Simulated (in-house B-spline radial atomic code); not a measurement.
# Cn⁴⁸⁺: excited configurations

Wanted: excitation energies of Cn⁴⁸⁺ as differences of total energies (ΔSCF).

Program: in-house B-spline radial atomic code version 1. Level of theory: Dirac-Hartree-Fock, average of configuration, Fermi nucleus, basis-set limit. These are calculated values, not measurements, unless marked.

## Step 1: Starting point

```
element       : copernicium (Z = 112)
charge        : +48
electrons     : 64
configuration : [Kr] 4d10 4f14 5s2 5p2
Hamiltonian   : Dirac-Coulomb
nucleus       : Fermi, rms radius 6.072 fm
```

Outer shells as boxes (Hund's rule):

[Kr] 4d10 4f14 5s2 5p2
```
[Kr] core
4d [↑↓][↑↓][↑↓][↑↓][↑↓]
4f [↑↓][↑↓][↑↓][↑↓][↑↓][↑↓][↑↓]
5s [↑↓]
5p [↑ ][↑ ][  ]
```

The boxes draw the filling by Hund's rule, which heavy ions in jj coupling don't follow; these runs average over all states of the configuration.

The configuration is taken from the isoelectronic series, and need not be the lowest at this charge.

Settings, as recorded:

```ini
Z = 112
electrons = 64.0
configuration = [Kr] 4d10 4f14 5s2 5p2
hamiltonian = dirac
method = hf
spin_polarised = False
nucleus = fermi
rms_radius = 6.071585889341805
mass_number = 285
atomic_mass = 285.177227
speed_of_light = 137.035999084
```

The reference is known from an earlier run: -46016.206080 hartree in all. Up to eight levels, counted from the top:

| orbital | occupation | energy (eV) | <r> (bohr) |
| --- | --- | --- | --- |
| 4p3/2 | 4 | -3838.91 | 0.2625 |
| 4d3/2 | 4 | -3454.94 | 0.2528 |
| 4d5/2 | 6 | -3325.43 | 0.2634 |
| 4f5/2 | 6 | -2831.17 | 0.2407 |
| 4f7/2 | 8 | -2792.67 | 0.2456 |
| 5s1/2 | 2 | -2421.56 | 0.4230 |
| 5p1/2 | 0.666667 | -2309.44 | 0.4250 |
| 5p3/2 | 1.33333 | -2034.10 | 0.4827 |

## Step 2: Configuration [Kr] 4d10 4f13 5s2 5p2 9s1

The settings differ from step 1 so:

```diff
@@ -2,3 +2,3 @@
 electrons = 64.0
-configuration = [Kr] 4d10 4f14 5s2 5p2
+configuration = [Kr] 4d10 4f13 5s2 5p2 9s1
 hamiltonian = dirac
```

Main fields of the result record, rounded:

```text
{
  "status": "converged",
  "iterations": 9,
  "energy [hartree]": {"total": -45933.3177399, "kinetic": 66001.2080937, "nuclear": -122702.332727, "coulomb": 11357.5947065, "exact_exchange": -589.787813042},
  "breit [hartree]": {"gaunt": 87.43757, "retardation": -8.773415, "frequency_dependence": -2.536742},
  "qed [hartree]": {"uehling": -30.98128, "wichmann_kroll": 1.957179},
  "recoil [hartree]": 0.04343326,
  "orbitals [hartree, bohr; first row names the columns]": [
    ["name", "occ", "eps", "<r>"],
    ["1s1/2", 2.0, -7144.9576, 0.0098227],
    ["2s1/2", 2.0, -1518.3309, 0.040253],
    ["2p1/2", 2.0, -1479.3081, 0.031262],
    ["2p3/2", 4.0, -1080.4153, 0.044605],
    ["3s1/2", 2.0, -462.57593, 0.10648],
    ["3p1/2", 2.0, -443.89053, 0.098485],
    ["3p3/2", 4.0, -346.27883, 0.12195],
    ["3d3/2", 4.0, -317.62409, 0.10403],
    ["3d5/2", 6.0, -300.98445, 0.11042],
    ["4s1/2", 2.0, -181.64719, 0.22632],
    ["4p1/2", 2.0, -172.48347, 0.22186],
    ["4p3/2", 4.0, -143.49931, 0.26149],
    ["4d3/2", 4.0, -129.4083, 0.25163],
    ["4d5/2", 6.0, -124.59838, 0.26207],
    ["4f5/2", 5.5714, -106.64911, 0.23905],
    ["4f7/2", 7.4286, -105.21337, 0.24383],
    ["5s1/2", 2.0, -90.701374, 0.42014],
    ["5p1/2", 0.66667, -86.570428, 0.42193],
    ["5p3/2", 1.3333, -76.254205, 0.47881],
    ["9s1/2", 1.0, -20.16165, 1.827]
  ],
  "sum_r [bohr^k]": {"-1": 1096.447, "1": 13.56883, "2": 7.02532},
  "energy_minus_base [hartree]": 82.8883403
}
```

Wall time 1.7 s (1 thread, shared host).

energy_minus_base is the energy less that of the reference run.

## Step 3: Run with [Kr] 4d10 4f13 5s2 5p2 5d1

The settings differ from step 2 so:

```diff
@@ -2,3 +2,3 @@
 electrons = 64.0
-configuration = [Kr] 4d10 4f13 5s2 5p2 9s1
+configuration = [Kr] 4d10 4f13 5s2 5p2 5d1
 hamiltonian = dirac
```

Main fields:

```text
{
  "status": "converged",
  "iterations": 9,
  "energy [hartree]": {"total": -45980.8193903, "kinetic": 66044.8640074, "nuclear": -122887.522924, "coulomb": 11452.7233041, "exact_exchange": -590.883777653},
  "breit [hartree]": {"gaunt": 87.48553, "retardation": -8.782441, "frequency_dependence": -2.536972},
  "qed [hartree]": {"uehling": -30.9732, "wichmann_kroll": 1.956711},
  "recoil [hartree]": 0.0434468,
  "orbitals [hartree, bohr; first row names the columns]": [
    ["name", "occ", "eps", "<r>"],
    ["1s1/2", 2.0, -7143.2416, 0.0098227],
    ["2s1/2", 2.0, -1516.6145, 0.040254],
    ["2p1/2", 2.0, -1477.5896, 0.031262],
    ["2p3/2", 4.0, -1078.7109, 0.044607],
    ["3s1/2", 2.0, -460.97442, 0.1065],
    ["3p1/2", 2.0, -442.28056, 0.0985],
    ["3p3/2", 4.0, -344.70414, 0.12198],
    ["3d3/2", 4.0, -316.02497, 0.10405],
    ["3d5/2", 6.0, -299.39541, 0.11044],
    ["4s1/2", 2.0, -180.20286, 0.22643],
    ["4p1/2", 2.0, -171.04064, 0.22198],
    ["4p3/2", 4.0, -142.09723, 0.26173],
    ["4d3/2", 4.0, -128.00585, 0.25189],
    ["4d5/2", 6.0, -123.20755, 0.26237],
    ["4f5/2", 5.5714, -105.22213, 0.23943],
    ["4f7/2", 7.4286, -103.7916, 0.24422],
    ["5s1/2", 2.0, -89.550334, 0.42139],
    ["5p1/2", 0.66667, -85.446416, 0.42331],
    ["5p3/2", 1.3333, -75.222309, 0.4806],
    ["5d3/2", 0.4, -68.706905, 0.48674],
    ["5d5/2", 0.6, -66.994401, 0.5005]
  ],
  "sum_r [bohr^k]": {"-1": 1098.1, "1": 12.25236, "2": 3.599193},
  "energy_minus_base [hartree]": 35.38669
}
```

Wall time 0.88 s (1 thread, shared host).

## Step 4: Run with [Kr] 4d10 4f14 5s2 5p1 8s1

The settings differ from step 3 so:

```diff
@@ -2,3 +2,3 @@
 electrons = 64.0
-configuration = [Kr] 4d10 4f13 5s2 5p2 5d1
+configuration = [Kr] 4d10 4f14 5s2 5p1 8s1
 hamiltonian = dirac
```

Main fields:

```text
{
  "status": "converged",
  "iterations": 9,
  "energy [hartree]": {"total": -45964.6846112, "kinetic": 66013.3681762, "nuclear": -122828.633512, "coulomb": 11445.4779337, "exact_exchange": -594.897209493},
  "breit [hartree]": {"gaunt": 87.36578, "retardation": -8.761491, "frequency_dependence": -2.528205},
  "qed [hartree]": {"uehling": -30.97558, "wichmann_kroll": 1.9567},
  "recoil [hartree]": 0.04343839,
  "orbitals [hartree, bohr; first row names the columns]": [
    ["name", "occ", "eps", "<r>"],
    ["1s1/2", 2.0, -7143.7387, 0.0098225],
    ["2s1/2", 2.0, -1516.8649, 0.04025],
    ["2p1/2", 2.0, -1477.8891, 0.031259],
    ["2p3/2", 4.0, -1078.914, 0.044601],
    ["3s1/2", 2.0, -460.9312, 0.10649],
    ["3p1/2", 2.0, -442.24986, 0.098495],
    ["3p3/2", 4.0, -344.65703, 0.12199],
    ["3d3/2", 4.0, -316.01417, 0.10406],
    ["3d5/2", 6.0, -299.37286, 0.11046],
    ["4s1/2", 2.0, -180.35561, 0.22676],
    ["4p1/2", 2.0, -171.18023, 0.22235],
    ["4p3/2", 4.0, -142.36482, 0.26222],
    ["4d3/2", 4.0, -128.28111, 0.25245],
    ["4d5/2", 6.0, -123.51147, 0.263],
    ["4f5/2", 6.0, -105.37731, 0.2403],
    ["4f7/2", 8.0, -103.95862, 0.24516],
    ["5s1/2", 2.0, -89.914862, 0.42155],
    ["5p1/2", 0.33333, -85.903213, 0.42361],
    ["5p3/2", 0.66667, -75.710022, 0.48081],
    ["8s1/2", 1.0, -26.583983, 1.3871]
  ],
  "sum_r [bohr^k]": {"-1": 1097.575, "1": 12.94796, "2": 5.305068},
  "energy_minus_base [hartree]": 51.521469
}
```

Run time: 0.77 s. Hardware: 1 thread, shared host.

## Step 5: Configuration [Kr] 4d10 4f14 5s2 5p1 8p1

The settings differ from step 4 so:

```diff
@@ -2,3 +2,3 @@
 electrons = 64.0
-configuration = [Kr] 4d10 4f14 5s2 5p1 8s1
+configuration = [Kr] 4d10 4f14 5s2 5p1 8p1
 hamiltonian = dirac
```

Main fields:

```text
{
  "status": "converged",
  "iterations": 12,
  "energy [hartree]": {"total": -45962.7838392, "kinetic": 66007.6189086, "nuclear": -122818.262454, "coulomb": 11442.7329068, "exact_exchange": -594.873200564},
  "breit [hartree]": {"gaunt": 87.36783, "retardation": -8.762103, "frequency_dependence": -2.529838},
  "qed [hartree]": {"uehling": -30.96766, "wichmann_kroll": 1.956273},
  "recoil [hartree]": 0.04342226,
  "orbitals [hartree, bohr; first row names the columns]": [
    ["name", "occ", "eps", "<r>"],
    ["1s1/2", 2.0, -7143.7796, 0.0098226],
    ["2s1/2", 2.0, -1516.9021, 0.04025],
    ["2p1/2", 2.0, -1477.9323, 0.031259],
    ["2p3/2", 4.0, -1078.9569, 0.044601],
    ["3s1/2", 2.0, -460.97079, 0.10649],
    ["3p1/2", 2.0, -442.29501, 0.098495],
    ["3p3/2", 4.0, -344.70191, 0.12199],
    ["3d3/2", 4.0, -316.05817, 0.10406],
    ["3d5/2", 6.0, -299.41694, 0.11046],
    ["4s1/2", 2.0, -180.39521, 0.22677],
    ["4p1/2", 2.0, -171.22531, 0.22235],
    ["4p3/2", 4.0, -142.40916, 0.26222],
    ["4d3/2", 4.0, -128.32487, 0.25245],
    ["4d5/2", 6.0, -123.55508, 0.263],
    ["4f5/2", 6.0, -105.42124, 0.2403],
    ["4f7/2", 8.0, -104.00247, 0.24515],
    ["5s1/2", 2.0, -89.951749, 0.42158],
    ["5p1/2", 0.33333, -85.672413, 0.4242],
    ["5p3/2", 0.66667, -75.445548, 0.48194],
    ["8p1/2", 0.33333, -26.093094, 1.4086],
    ["8p3/2", 0.66667, -24.42676, 1.5083]
  ],
  "sum_r [bohr^k]": {"-1": 1097.482, "1": 13.03682, "2": 5.594961},
  "energy_minus_base [hartree]": 53.422241
}
```

It took 1 s on 1 thread, shared host.

## Step 6: [Kr] 4d9 4f14 5s2 5p2 5g1

The settings differ from step 5 so:

```diff
@@ -2,3 +2,3 @@
 electrons = 64.0
-configuration = [Kr] 4d10 4f14 5s2 5p1 8p1
+configuration = [Kr] 4d9 4f14 5s2 5p2 5g1
 hamiltonian = dirac
```

Main fields:

```text
{
  "status": "converged",
  "iterations": 9,
  "energy [hartree]": {"total": -45943.452793, "kinetic": 65999.97061, "nuclear": -122801.567543, "coulomb": 11447.6585542, "exact_exchange": -589.514414665},
  "breit [hartree]": {"gaunt": 87.31169, "retardation": -8.75528, "frequency_dependence": -2.535041},
  "qed [hartree]": {"uehling": -30.97585, "wichmann_kroll": 1.956873},
  "recoil [hartree]": 0.04340345,
  "orbitals [hartree, bohr; first row names the columns]": [
    ["name", "occ", "eps", "<r>"],
    ["1s1/2", 2.0, -7144.0303, 0.0098227],
    ["2s1/2", 2.0, -1517.2349, 0.040249],
    ["2p1/2", 2.0, -1478.2685, 0.031258],
    ["2p3/2", 4.0, -1079.2784, 0.044597],
    ["3s1/2", 2.0, -461.05904, 0.10646],
    ["3p1/2", 2.0, -442.41502, 0.098458],
    ["3p3/2", 4.0, -344.7398, 0.12192],
    ["3d3/2", 4.0, -316.13826, 0.1041],
    ["3d5/2", 6.0, -299.47431, 0.1105],
    ["4s1/2", 2.0, -180.03789, 0.22643],
    ["4p1/2", 2.0, -170.85036, 0.22196],
    ["4p3/2", 4.0, -141.92071, 0.26177],
    ["4d3/2", 3.6, -127.9655, 0.2518],
    ["4d5/2", 5.4, -123.17228, 0.26227],
    ["4f5/2", 6.0, -105.05958, 0.23953],
    ["4f7/2", 8.0, -103.63051, 0.24434],
    ["5s1/2", 2.0, -89.451367, 0.42145],
    ["5p1/2", 0.66667, -85.331144, 0.42336],
    ["5p3/2", 1.3333, -75.113371, 0.48081],
    ["5g7/2", 0.44444, -51.264701, 0.49368],
    ["5g9/2", 0.55556, -51.171856, 0.49573]
  ],
  "sum_r [bohr^k]": {"-1": 1097.333, "1": 12.23748, "2": 3.586338},
  "energy_minus_base [hartree]": 72.7532872
}
```

It took 0.99 s on 1 thread, shared host.

## Step 7: The excitation energies

| net move | configuration | energy above the reference (eV) | largest <r> (bohr) |
| --- | --- | --- | --- |
| 4f → 5d | [Kr] 4d10 4f13 5s2 5p2 5d1 | 962.92 | 0.501 |
| 5p → 8s | [Kr] 4d10 4f14 5s2 5p1 8s1 | 1401.97 | 1.39 |
| 5p → 8p | [Kr] 4d10 4f14 5s2 5p1 8p1 | 1453.69 | 1.51 |
| 4d → 5g | [Kr] 4d9 4f14 5s2 5p2 5g1 | 1979.72 | 0.496 |
| 4f → 9s | [Kr] 4d10 4f13 5s2 5p2 9s1 | 2255.51 | 1.83 |

Quantum defects of the promoted electron, δ = n − ζ/√(−2ε) with ζ = 49 and ε its orbital energy in hartree:

| promotion | δ |
| --- | --- |
| 5p → 8s | 1.280 |
| 5p → 8p | 1.068 |
| 4f → 9s | 1.284 |

**Reading.** At the bottom stands 4f → 5d (962.92 eV), at the top 4f → 9s (2255.51 eV). 1 of them lies more than 2 % above the ionisation threshold that Koopmans' theorem gives (2034.10 eV), where such states can decay by emitting an electron. Of those tabulated, the defect is largest for 9s (1.28) and least for 8p (1.07); at this charge much of the defect is relativistic. Two partly filled shells share a symmetry and can mix in the average, which may lower the energy, for: 5p → 8p. These are averages over configurations, without correlation, not spectroscopic levels.
